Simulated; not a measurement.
# Filling a parabolic well with ω = 1.48 hartree*, with a point charge of +2 at the centre: electrons 27 to 33

Aim: add electrons one at a time to a parabolic well with ω = 1.48 hartree*, with a point charge of +2 at the centre, try the lowest free levels for each, keep the configuration of least energy, and see where shells close.

Program: a radial solver, version 2. Model: non-relativistic spin-polarised Kohn-Sham, PBE, spherically averaged shells. All values are calculated.

**1. What is given**

| Property | Result |
| --- | --- |
| well | a parabolic well with ω = 1.48 hartree*, with a point charge of +2 at the centre |
| functional | PBE |
| levels | named by radial order: 1s, 1p, 1d, 2s, 1f and so on |
| units | effective atomic units, hartree* and bohr* |
| configuration carried in | 1s2 1p6 1d10 2s2 1f(up 6, down 0) (N = 26, energy 260.150728) |

**2. 27 electrons**

Candidate: add 1f up. Settings:

```ini
kind = parabolic
xc = PBE
omega = 1.48  # hartree
z = 2  # e
electrons = 27
background = 0  # e
configuration = 1s2 1p6 1d10 2s2 1f(up 7, down 0)
```

Launch:

```
> python run_model.py task.json out
```

task.json names the series; the program runs every candidate in turn, and a move starts from the lowest state found so far. In the records, mag is the spin moment and err the last SCF error; their hartree and bohr are effective units.

Main fields of the result record, rounded:

```text
status: converged
energy_total [hartree]: 277.749055
energy_kinetic [hartree]: 44.33742
energy_external [hartree]: 69.60875
energy_hartree [hartree]: 179.9429
energy_xc [hartree]: -16.14
energy_background [hartree]: 0.0
orbitals [level, occupation, hartree, mean radius in bohr]:
  - ["1s up", 1, 14.6473, 0.853157]
  - ["1p up", 3, 16.0466, 1.61915]
  - ["1d up", 5, 16.9089, 1.92552]
  - ["2s up", 1, 16.3783, 1.68201]
  - ["1f up", 7, 17.7931, 2.13477]
  - ["1s down", 1, 14.6532, 0.83696]
  - ["1p down", 3, 16.1164, 1.58847]
  - ["1d down", 5, 17.01, 1.90815]
  - ["2s down", 1, 16.4663, 1.67498]
r2_mean [bohr^2]: 3.640877
mag [bohr magneton]: 7
err: 8e-10
```

Candidate: add 2p up. Changed: configuration = 1s2 1p6 1d10 2s2 1f(up 6, down 0) 2p(up 1, down 0).

Result:

```text
status: converged
energy_total [hartree]: 277.801131
energy_kinetic [hartree]: 44.30371
energy_external [hartree]: 69.39717
energy_hartree [hartree]: 180.1807
energy_xc [hartree]: -16.08051
energy_background [hartree]: 0.0
orbitals [level, occupation, hartree, mean radius in bohr]:
  - ["1s up", 1, 14.7036, 0.871977]
  - ["1p up", 3, 16.0565, 1.62778]
  - ["1d up", 5, 16.9104, 1.93027]
  - ["2s up", 1, 16.4005, 1.68158]
  - ["1f up", 6, 17.7904, 2.13766]
  - ["2p up", 1, 17.8492, 1.8458]
  - ["1s down", 1, 14.7438, 0.860366]
  - ["1p down", 3, 16.1334, 1.6087]
  - ["1d down", 5, 17.0072, 1.91533]
  - ["2s down", 1, 16.4855, 1.66895]
r2_mean [bohr^2]: 3.641141
mag [bohr magneton]: 7
err: 7.3e-10
```

Candidate: add 1f down. Changed: configuration = 1s2 1p6 1d10 2s2 1f(up 6, down 1).

Result:

```text
status: converged
energy_total [hartree]: 277.84803
energy_kinetic [hartree]: 44.32019
energy_external [hartree]: 69.64725
energy_hartree [hartree]: 179.9167
energy_xc [hartree]: -16.03614
energy_background [hartree]: 0.0
orbitals [level, occupation, hartree, mean radius in bohr]:
  - ["1s up", 1, 14.6458, 0.850584]
  - ["1p up", 3, 16.0542, 1.61543]
  - ["1d up", 5, 16.9202, 1.92374]
  - ["2s up", 1, 16.3875, 1.68188]
  - ["1f up", 6, 17.8059, 2.13429]
  - ["1s down", 1, 14.65, 0.839111]
  - ["1p down", 3, 16.1036, 1.59392]
  - ["1d down", 5, 16.9915, 1.91166]
  - ["2s down", 1, 16.4495, 1.67713]
  - ["1f down", 1, 17.8878, 2.12972]
r2_mean [bohr^2]: 3.641943
mag [bohr magneton]: 5
err: 6.3e-10
```

Candidate: move 1f up to 2p up: the same state as a run above.

Candidate: move 1f up to 1f down: the same state as a run above.

| candidate | configuration | above the lowest (hartree*) |
| --- | --- | --- |
| add 1f up | 1s2 1p6 1d10 2s2 1f(up 7, down 0) | lowest |
| add 2p up | 1s2 1p6 1d10 2s2 1f(up 6, down 0) 2p(up 1, down 0) | 0.0521 |
| add 1f down | 1s2 1p6 1d10 2s2 1f(up 6, down 1) | 0.0990 |
| move 1f up to 2p up | 1s2 1p6 1d10 2s2 1f(up 6, down 0) 2p(up 1, down 0) | 0.0521 |
| move 1f up to 1f down | 1s2 1p6 1d10 2s2 1f(up 6, down 1) | 0.0990 |

Kept: 1s2 1p6 1d10 2s2 1f(up 7, down 0).

**3. N = 28**

Candidate: add 2p up. Settings:

```ini
kind = parabolic
xc = PBE
omega = 1.48  # hartree
z = 2  # e
electrons = 28
background = 0  # e
configuration = 1s2 1p6 1d10 2s2 1f(up 7, down 0) 2p(up 1, down 0)
```

Main fields of the result record, rounded:

```text
status: converged
energy_total [hartree]: 295.785471
energy_kinetic [hartree]: 45.93984
energy_external [hartree]: 75.13935
energy_hartree [hartree]: 191.4407
energy_xc [hartree]: -16.73441
energy_background [hartree]: 0.0
orbitals [level, occupation, hartree, mean radius in bohr]:
  - ["1s up", 1, 15.1181, 0.871965]
  - ["1p up", 3, 16.4655, 1.63763]
  - ["1d up", 5, 17.309, 1.94267]
  - ["2s up", 1, 16.7993, 1.69375]
  - ["1f up", 7, 18.1778, 2.15084]
  - ["2p up", 1, 18.234, 1.85442]
  - ["1s down", 1, 15.1589, 0.858285]
  - ["1p down", 3, 16.5504, 1.61515]
  - ["1d down", 5, 17.4167, 1.92606]
  - ["2s down", 1, 16.8937, 1.68074]
r2_mean [bohr^2]: 3.724701
mag [bohr magneton]: 8
err: 6.9e-10
```

Candidate: add 1f down. Changed: configuration = 1s2 1p6 1d10 2s2 1f(up 7, down 1).

Result:

```text
status: converged
energy_total [hartree]: 295.847459
energy_kinetic [hartree]: 45.9544
energy_external [hartree]: 75.39327
energy_hartree [hartree]: 191.1806
energy_xc [hartree]: -16.68083
energy_background [hartree]: 0.0
orbitals [level, occupation, hartree, mean radius in bohr]:
  - ["1s up", 1, 15.06, 0.850514]
  - ["1p up", 3, 16.463, 1.62528]
  - ["1d up", 5, 17.3183, 1.9363]
  - ["2s up", 1, 16.7862, 1.69418]
  - ["1f up", 7, 18.1926, 2.14764]
  - ["1s down", 1, 15.0649, 0.837208]
  - ["1p down", 3, 16.5205, 1.60005]
  - ["1d down", 5, 17.401, 1.92232]
  - ["2s down", 1, 16.8581, 1.68863]
  - ["1f down", 1, 18.2873, 2.14246]
r2_mean [bohr^2]: 3.725634
mag [bohr magneton]: 6
err: 7.6e-10
```

Candidate: add 2p down. Changed: configuration = 1s2 1p6 1d10 2s2 1f(up 7, down 0) 2p(up 0, down 1).

Result:

```text
status: converged
energy_total [hartree]: 295.854248
energy_kinetic [hartree]: 45.93919
energy_external [hartree]: 75.17157
energy_hartree [hartree]: 191.4115
energy_xc [hartree]: -16.66798
energy_background [hartree]: 0.0
orbitals [level, occupation, hartree, mean radius in bohr]:
  - ["1s up", 1, 15.1483, 0.875814]
  - ["1p up", 3, 16.4782, 1.64442]
  - ["1d up", 5, 17.316, 1.94248]
  - ["2s up", 1, 16.8065, 1.68567]
  - ["1f up", 7, 18.1851, 2.14882]
  - ["1s down", 1, 15.1229, 0.854501]
  - ["1p down", 3, 16.5328, 1.60857]
  - ["1d down", 5, 17.4048, 1.92758]
  - ["2s down", 1, 16.8816, 1.6901]
  - ["2p down", 1, 18.2989, 1.86817]
r2_mean [bohr^2]: 3.72553
mag [bohr magneton]: 6
err: 6.2e-10
```

Candidate: move 2p up to 1f down: the same state as a run above.

Candidate: move 2p up to 2p down: the same state as a run above.

Candidate: move 1f up to 2p up. Changed: configuration = 1s2 1p6 1d10 2s2 1f(up 6, down 0) 2p(up 2, down 0).

Result:

```text
status: converged
energy_total [hartree]: 295.849234
energy_kinetic [hartree]: 45.90835
energy_external [hartree]: 74.93661
energy_hartree [hartree]: 191.6952
energy_xc [hartree]: -16.69096
energy_background [hartree]: 0.0
orbitals [level, occupation, hartree, mean radius in bohr]:
  - ["1s up", 1, 15.1765, 0.891989]
  - ["1p up", 3, 16.4764, 1.64749]
  - ["1d up", 5, 17.3108, 1.94774]
  - ["2s up", 1, 16.8217, 1.69208]
  - ["1f up", 6, 18.1752, 2.1538]
  - ["2p up", 2, 18.2469, 1.8562]
  - ["1s down", 1, 15.2461, 0.883336]
  - ["1p down", 3, 16.5662, 1.63498]
  - ["1d down", 5, 17.4137, 1.93315]
  - ["2s down", 1, 16.9133, 1.67319]
r2_mean [bohr^2]: 3.725094
mag [bohr magneton]: 8
err: 1.9e-09
```

Candidate: move 1f up to 1f down. Changed: configuration = 1s2 1p6 1d10 2s2 1f(up 6, down 1) 2p(up 1, down 0).

Result:

```text
status: converged
energy_total [hartree]: 295.890774
energy_kinetic [hartree]: 45.92376
energy_external [hartree]: 75.18091
energy_hartree [hartree]: 191.4111
energy_xc [hartree]: -16.625
energy_background [hartree]: 0.0
orbitals [level, occupation, hartree, mean radius in bohr]:
  - ["1s up", 1, 15.1166, 0.869233]
  - ["1p up", 3, 16.4729, 1.63404]
  - ["1d up", 5, 17.3199, 1.94108]
  - ["2s up", 1, 16.808, 1.69395]
  - ["1f up", 6, 18.19, 2.15052]
  - ["2p up", 1, 18.24, 1.85599]
  - ["1s down", 1, 15.1553, 0.860677]
  - ["1p down", 3, 16.5374, 1.62044]
  - ["1d down", 5, 17.3984, 1.9294]
  - ["2s down", 1, 16.8771, 1.68253]
  - ["1f down", 1, 18.2787, 2.14399]
r2_mean [bohr^2]: 3.72582
mag [bohr magneton]: 6
err: 6.8e-10
```

| candidate | configuration | above the lowest (hartree*) |
| --- | --- | --- |
| add 2p up | 1s2 1p6 1d10 2s2 1f(up 7, down 0) 2p(up 1, down 0) | lowest |
| add 1f down | 1s2 1p6 1d10 2s2 1f(up 7, down 1) | 0.0620 |
| add 2p down | 1s2 1p6 1d10 2s2 1f(up 7, down 0) 2p(up 0, down 1) | 0.0688 |
| move 2p up to 1f down | 1s2 1p6 1d10 2s2 1f(up 7, down 1) | 0.0620 |
| move 2p up to 2p down | 1s2 1p6 1d10 2s2 1f(up 7, down 0) 2p(up 0, down 1) | 0.0688 |
| move 1f up to 2p up | 1s2 1p6 1d10 2s2 1f(up 6, down 0) 2p(up 2, down 0) | 0.0638 |
| move 1f up to 1f down | 1s2 1p6 1d10 2s2 1f(up 6, down 1) 2p(up 1, down 0) | 0.105 |

Lowest: 1s2 1p6 1d10 2s2 1f(up 7, down 0) 2p(up 1, down 0).

From the same record, its empty bound levels (hartree) and its density (bohr, e/bohr³):

```text
empty: [["1g up", 19.103], ["2d up", 19.351], ["3s up", 18.849], ["1f down", 18.3], ["2p down", 18.334], ["1g down", 19.232], ["2d down", 19.439], ["3s down", 18.931]]
r: [0.0772, 0.2712, 0.4652, 0.6592, 0.8531, 1.047, 1.241, 1.435, 1.629, 1.823, 2.017, 2.211, 2.405, 2.599, 2.793, 2.987, 3.181, 3.375, 3.569, 3.763]
n: [4.59, 2.17, 1.12, 0.6818, 0.5204, 0.4801, 0.4846, 0.4927, 0.4805, 0.4371, 0.3638, 0.2725, 0.1812, 0.106, 0.05418, 0.02425, 0.009529, 0.003272, 0.0009811, 0.0002563]
```

**4. Electron number 29**

Candidate: add 2p up. Settings:

```ini
kind = parabolic
xc = PBE
omega = 1.48  # hartree
z = 2  # e
electrons = 29
background = 0  # e
configuration = 1s2 1p6 1d10 2s2 1f(up 7, down 0) 2p(up 2, down 0)
```

Main fields of the result record, rounded:

```text
status: converged
energy_total [hartree]: 314.217102
energy_kinetic [hartree]: 47.51044
energy_external [hartree]: 80.80351
energy_hartree [hartree]: 203.2517
energy_xc [hartree]: -17.34857
energy_background [hartree]: 0.0
orbitals [level, occupation, hartree, mean radius in bohr]:
  - ["1s up", 1, 15.5871, 0.891964]
  - ["1p up", 3, 16.8819, 1.65725]
  - ["1d up", 5, 17.7063, 1.95992]
  - ["2s up", 1, 17.2172, 1.70404]
  - ["1f up", 7, 18.5601, 2.16673]
  - ["2p up", 2, 18.6292, 1.86464]
  - ["1s down", 1, 15.6575, 0.880985]
  - ["1p down", 3, 16.9795, 1.64163]
  - ["1d down", 5, 17.8199, 1.94387]
  - ["2s down", 1, 17.3177, 1.68521]
r2_mean [bohr^2]: 3.806542
mag [bohr magneton]: 9
err: 3.3e-10
```

Candidate: add 1f down. Changed: configuration = 1s2 1p6 1d10 2s2 1f(up 7, down 1) 2p(up 1, down 0).

Result:

```text
status: converged
energy_total [hartree]: 314.273096
energy_kinetic [hartree]: 47.52393
energy_external [hartree]: 81.05146
energy_hartree [hartree]: 202.9719
energy_xc [hartree]: -17.27416
energy_background [hartree]: 0.0
orbitals [level, occupation, hartree, mean radius in bohr]:
  - ["1s up", 1, 15.527, 0.869144]
  - ["1p up", 3, 16.8782, 1.64375]
  - ["1d up", 5, 17.715, 1.95339]
  - ["2s up", 1, 17.2035, 1.70603]
  - ["1f up", 7, 18.5743, 2.1636]
  - ["2p up", 1, 18.6217, 1.86452]
  - ["1s down", 1, 15.5665, 0.858504]
  - ["1p down", 3, 16.9507, 1.62678]
  - ["1d down", 5, 17.8045, 1.94005]
  - ["2s down", 1, 17.282, 1.69427]
  - ["1f down", 1, 18.6752, 2.15662]
r2_mean [bohr^2]: 3.80739
mag [bohr magneton]: 7
err: 1.5e-09
```

Candidate: add 2p down. Changed: configuration = 1s2 1p6 1d10 2s2 1f(up 7, down 0) 2p(up 1, down 1).

Result:

```text
status: converged
energy_total [hartree]: 314.311346
energy_kinetic [hartree]: 47.49845
energy_external [hartree]: 80.84381
energy_hartree [hartree]: 203.222
energy_xc [hartree]: -17.25293
energy_background [hartree]: 0.0
orbitals [level, occupation, hartree, mean radius in bohr]:
  - ["1s up", 1, 15.6127, 0.895566]
  - ["1p up", 3, 16.8928, 1.66293]
  - ["1d up", 5, 17.7125, 1.95963]
  - ["2s up", 1, 17.2239, 1.69674]
  - ["1f up", 7, 18.5667, 2.16485]
  - ["2p up", 1, 18.6529, 1.86597]
  - ["1s down", 1, 15.6221, 0.876692]
  - ["1p down", 3, 16.9624, 1.63521]
  - ["1d down", 5, 17.8081, 1.94541]
  - ["2s down", 1, 17.3056, 1.69522]
  - ["2p down", 1, 18.7178, 1.87863]
r2_mean [bohr^2]: 3.807522
mag [bohr magneton]: 7
err: 1e-09
```

Candidate: move 2p up to 1f down: the same state as a run above.

Candidate: move 2p up to 2p down: the same state as a run above.

Candidate: move 1f up to 2p up. Changed: configuration = 1s2 1p6 1d10 2s2 1f(up 6, down 0) 2p(up 3, down 0).

Result:

```text
status: converged
energy_total [hartree]: 314.294693
energy_kinetic [hartree]: 47.47937
energy_external [hartree]: 80.6102
energy_hartree [hartree]: 203.5232
energy_xc [hartree]: -17.31804
energy_background [hartree]: 0.0
orbitals [level, occupation, hartree, mean radius in bohr]:
  - ["1s up", 1, 15.6464, 0.913173]
  - ["1p up", 3, 16.8934, 1.66795]
  - ["1d up", 5, 17.7082, 1.96522]
  - ["2s up", 1, 17.24, 1.70123]
  - ["1f up", 6, 18.5575, 2.16975]
  - ["2p up", 3, 18.6438, 1.86672]
  - ["1s down", 1, 15.7413, 0.907802]
  - ["1p down", 3, 16.9942, 1.66111]
  - ["1d down", 5, 17.8168, 1.95093]
  - ["2s down", 1, 17.3379, 1.67605]
r2_mean [bohr^2]: 3.807062
mag [bohr magneton]: 9
err: 1.1e-09
```

Candidate: move 1f up to 1f down. Changed: configuration = 1s2 1p6 1d10 2s2 1f(up 6, down 1) 2p(up 2, down 0).

Result:

```text
status: converged
energy_total [hartree]: 314.328113
energy_kinetic [hartree]: 47.49544
energy_external [hartree]: 80.84784
energy_hartree [hartree]: 203.2189
energy_xc [hartree]: -17.23408
energy_background [hartree]: 0.0
orbitals [level, occupation, hartree, mean radius in bohr]:
  - ["1s up", 1, 15.5857, 0.889046]
  - ["1p up", 3, 16.8892, 1.65376]
  - ["1d up", 5, 17.7168, 1.95849]
  - ["2s up", 1, 17.2255, 1.70458]
  - ["1f up", 6, 18.5717, 2.16655]
  - ["2p up", 2, 18.6346, 1.86622]
  - ["1s down", 1, 15.6535, 0.883643]
  - ["1p down", 3, 16.9663, 1.64675]
  - ["1d down", 5, 17.8017, 1.94705]
  - ["2s down", 1, 17.3015, 1.68662]
  - ["1f down", 1, 18.6666, 2.15818]
r2_mean [bohr^2]: 3.807704
mag [bohr magneton]: 7
err: 5e-10
```

| candidate | configuration | above the lowest (hartree*) |
| --- | --- | --- |
| add 2p up | 1s2 1p6 1d10 2s2 1f(up 7, down 0) 2p(up 2, down 0) | lowest |
| add 1f down | 1s2 1p6 1d10 2s2 1f(up 7, down 1) 2p(up 1, down 0) | 0.0560 |
| add 2p down | 1s2 1p6 1d10 2s2 1f(up 7, down 0) 2p(up 1, down 1) | 0.0942 |
| move 2p up to 1f down | 1s2 1p6 1d10 2s2 1f(up 7, down 1) 2p(up 1, down 0) | 0.0560 |
| move 2p up to 2p down | 1s2 1p6 1d10 2s2 1f(up 7, down 0) 2p(up 1, down 1) | 0.0942 |
| move 1f up to 2p up | 1s2 1p6 1d10 2s2 1f(up 6, down 0) 2p(up 3, down 0) | 0.0776 |
| move 1f up to 1f down | 1s2 1p6 1d10 2s2 1f(up 6, down 1) 2p(up 2, down 0) | 0.111 |

Lowest: 1s2 1p6 1d10 2s2 1f(up 7, down 0) 2p(up 2, down 0).

**5. N = 30**

Candidate: add 2p up. Settings:

```ini
kind = parabolic
xc = PBE
omega = 1.48  # hartree
z = 2  # e
electrons = 30
background = 0  # e
configuration = 1s2 1p6 1d10 2s2 1f(up 7, down 0) 2p(up 3, down 0)
```

Main fields of the result record, rounded:

```text
status: converged
energy_total [hartree]: 333.043588
energy_kinetic [hartree]: 49.04877
energy_external [hartree]: 86.60117
energy_hartree [hartree]: 215.3724
energy_xc [hartree]: -17.97877
energy_background [hartree]: 0.0
orbitals [level, occupation, hartree, mean radius in bohr]:
  - ["1s up", 1, 16.0533, 0.91314]
  - ["1p up", 3, 17.2955, 1.67763]
  - ["1d up", 5, 18.1008, 1.97719]
  - ["2s up", 1, 17.6322, 1.713]
  - ["1f up", 7, 18.9398, 2.18244]
  - ["2p up", 3, 19.0236, 1.875]
  - ["1s down", 1, 16.1491, 0.905176]
  - ["1p down", 3, 17.4041, 1.66795]
  - ["1d down", 5, 18.2196, 1.96162]
  - ["2s down", 1, 17.7386, 1.68831]
r2_mean [bohr^2]: 3.886594
mag [bohr magneton]: 10
err: 9.6e-10
```

Candidate: add 1f down. Changed: configuration = 1s2 1p6 1d10 2s2 1f(up 7, down 1) 2p(up 2, down 0).

Result:

```text
status: converged
energy_total [hartree]: 333.090915
energy_kinetic [hartree]: 49.06293
energy_external [hartree]: 86.8423
energy_hartree [hartree]: 215.0727
energy_xc [hartree]: -17.88705
energy_background [hartree]: 0.0
orbitals [level, occupation, hartree, mean radius in bohr]:
  - ["1s up", 1, 15.9925, 0.888939]
  - ["1p up", 3, 17.2911, 1.66338]
  - ["1d up", 5, 18.109, 1.97056]
  - ["2s up", 1, 17.6178, 1.71646]
  - ["1f up", 7, 18.9535, 2.17938]
  - ["2p up", 2, 19.0139, 1.87458]
  - ["1s down", 1, 16.0611, 0.881191]
  - ["1p down", 3, 17.3762, 1.6533]
  - ["1d down", 5, 18.2046, 1.95769]
  - ["2s down", 1, 17.7027, 1.6986]
  - ["1f down", 1, 19.06, 2.1707]
r2_mean [bohr^2]: 3.887351
mag [bohr magneton]: 8
err: 6.7e-10
```

Candidate: add 2p down. Changed: configuration = 1s2 1p6 1d10 2s2 1f(up 7, down 0) 2p(up 2, down 1).

Result:

```text
status: converged
energy_total [hartree]: 333.16012
energy_kinetic [hartree]: 49.02782
energy_external [hartree]: 86.64877
energy_hartree [hartree]: 215.3416
energy_xc [hartree]: -17.85805
energy_background [hartree]: 0.0
orbitals [level, occupation, hartree, mean radius in bohr]:
  - ["1s up", 1, 16.0756, 0.916606]
  - ["1p up", 3, 17.3051, 1.68257]
  - ["1d up", 5, 18.1064, 1.97688]
  - ["2s up", 1, 17.6384, 1.70622]
  - ["1f up", 7, 18.9459, 2.1807]
  - ["2p up", 2, 19.0446, 1.87602]
  - ["1s down", 1, 16.1143, 0.900305]
  - ["1p down", 3, 17.3874, 1.66162]
  - ["1d down", 5, 18.2081, 1.96312]
  - ["2s down", 1, 17.7263, 1.69898]
  - ["2p down", 1, 19.1333, 1.88928]
r2_mean [bohr^2]: 3.887702
mag [bohr magneton]: 8
err: 8.9e-10
```

Candidate: move 2p up to 1f down: the same state as a run above.

Candidate: move 2p up to 2p down: the same state as a run above.

Candidate: move 1f up to 1f down. Changed: configuration = 1s2 1p6 1d10 2s2 1f(up 6, down 1) 2p(up 3, down 0).

Result:

```text
status: converged
energy_total [hartree]: 333.159756
energy_kinetic [hartree]: 49.03483
energy_external [hartree]: 86.64801
energy_hartree [hartree]: 215.3366
energy_xc [hartree]: -17.85964
energy_background [hartree]: 0.0
orbitals [level, occupation, hartree, mean radius in bohr]:
  - ["1s up", 1, 16.052, 0.910014]
  - ["1p up", 3, 17.3027, 1.67425]
  - ["1d up", 5, 18.1109, 1.97591]
  - ["2s up", 1, 17.6401, 1.71388]
  - ["1f up", 6, 18.951, 2.1824]
  - ["2p up", 3, 19.0285, 1.87658]
  - ["1s down", 1, 16.1448, 0.908127]
  - ["1p down", 3, 17.3907, 1.67291]
  - ["1d down", 5, 18.2016, 1.96466]
  - ["2s down", 1, 17.7227, 1.68932]
  - ["1f down", 1, 19.0515, 2.17231]
r2_mean [bohr^2]: 3.887789
mag [bohr magneton]: 8
err: 1.1e-09
```

Candidate: move 1f up to 2p down. Changed: configuration = 1s2 1p6 1d10 2s2 1f(up 6, down 0) 2p(up 3, down 1).

Result:

```text
status: converged
energy_total [hartree]: 333.267239
energy_kinetic [hartree]: 48.9884
energy_external [hartree]: 86.46943
energy_hartree [hartree]: 215.6311
energy_xc [hartree]: -17.82166
energy_background [hartree]: 0.0
orbitals [level, occupation, hartree, mean radius in bohr]:
  - ["1s up", 1, 16.1325, 0.938973]
  - ["1p up", 3, 17.3162, 1.69325]
  - ["1d up", 5, 18.1082, 1.9823]
  - ["2s up", 1, 17.6614, 1.70255]
  - ["1f up", 6, 18.9432, 2.18383]
  - ["2p up", 3, 19.0589, 1.87811]
  - ["1s down", 1, 16.1954, 0.928245]
  - ["1p down", 3, 17.4014, 1.68101]
  - ["1d down", 5, 18.205, 1.97012]
  - ["2s down", 1, 17.7468, 1.68893]
  - ["2p down", 1, 19.1626, 1.89063]
r2_mean [bohr^2]: 3.888427
mag [bohr magneton]: 8
err: 5e-10
```

| candidate | configuration | above the lowest (hartree*) |
| --- | --- | --- |
| add 2p up | 1s2 1p6 1d10 2s2 1f(up 7, down 0) 2p(up 3, down 0) | lowest |
| add 1f down | 1s2 1p6 1d10 2s2 1f(up 7, down 1) 2p(up 2, down 0) | 0.0473 |
| add 2p down | 1s2 1p6 1d10 2s2 1f(up 7, down 0) 2p(up 2, down 1) | 0.117 |
| move 2p up to 1f down | 1s2 1p6 1d10 2s2 1f(up 7, down 1) 2p(up 2, down 0) | 0.0473 |
| move 2p up to 2p down | 1s2 1p6 1d10 2s2 1f(up 7, down 0) 2p(up 2, down 1) | 0.117 |
| move 1f up to 1f down | 1s2 1p6 1d10 2s2 1f(up 6, down 1) 2p(up 3, down 0) | 0.116 |
| move 1f up to 2p down | 1s2 1p6 1d10 2s2 1f(up 6, down 0) 2p(up 3, down 1) | 0.224 |

The series goes on from 1s2 1p6 1d10 2s2 1f(up 7, down 0) 2p(up 3, down 0).

From the same record, its empty bound levels (hartree) and its density (bohr, e/bohr³):

```text
empty: [["1g up", 19.839], ["2d up", 20.107], ["3s up", 19.632], ["1f down", 19.072], ["2p down", 19.168], ["1g down", 19.98], ["2d down", 20.226], ["3s down", 19.734]]
r: [0.07886, 0.277, 0.4752, 0.6733, 0.8715, 1.07, 1.268, 1.466, 1.664, 1.862, 2.06, 2.259, 2.457, 2.655, 2.853, 3.051, 3.249, 3.448, 3.646, 3.844]
n: [4.33, 2.073, 1.138, 0.752, 0.591, 0.5221, 0.4927, 0.4777, 0.4589, 0.4212, 0.358, 0.2741, 0.1859, 0.11, 0.05641, 0.02509, 0.00971, 0.00324, 0.0009416, 0.0002365]
```

(Part 1 of 2 ends here.)
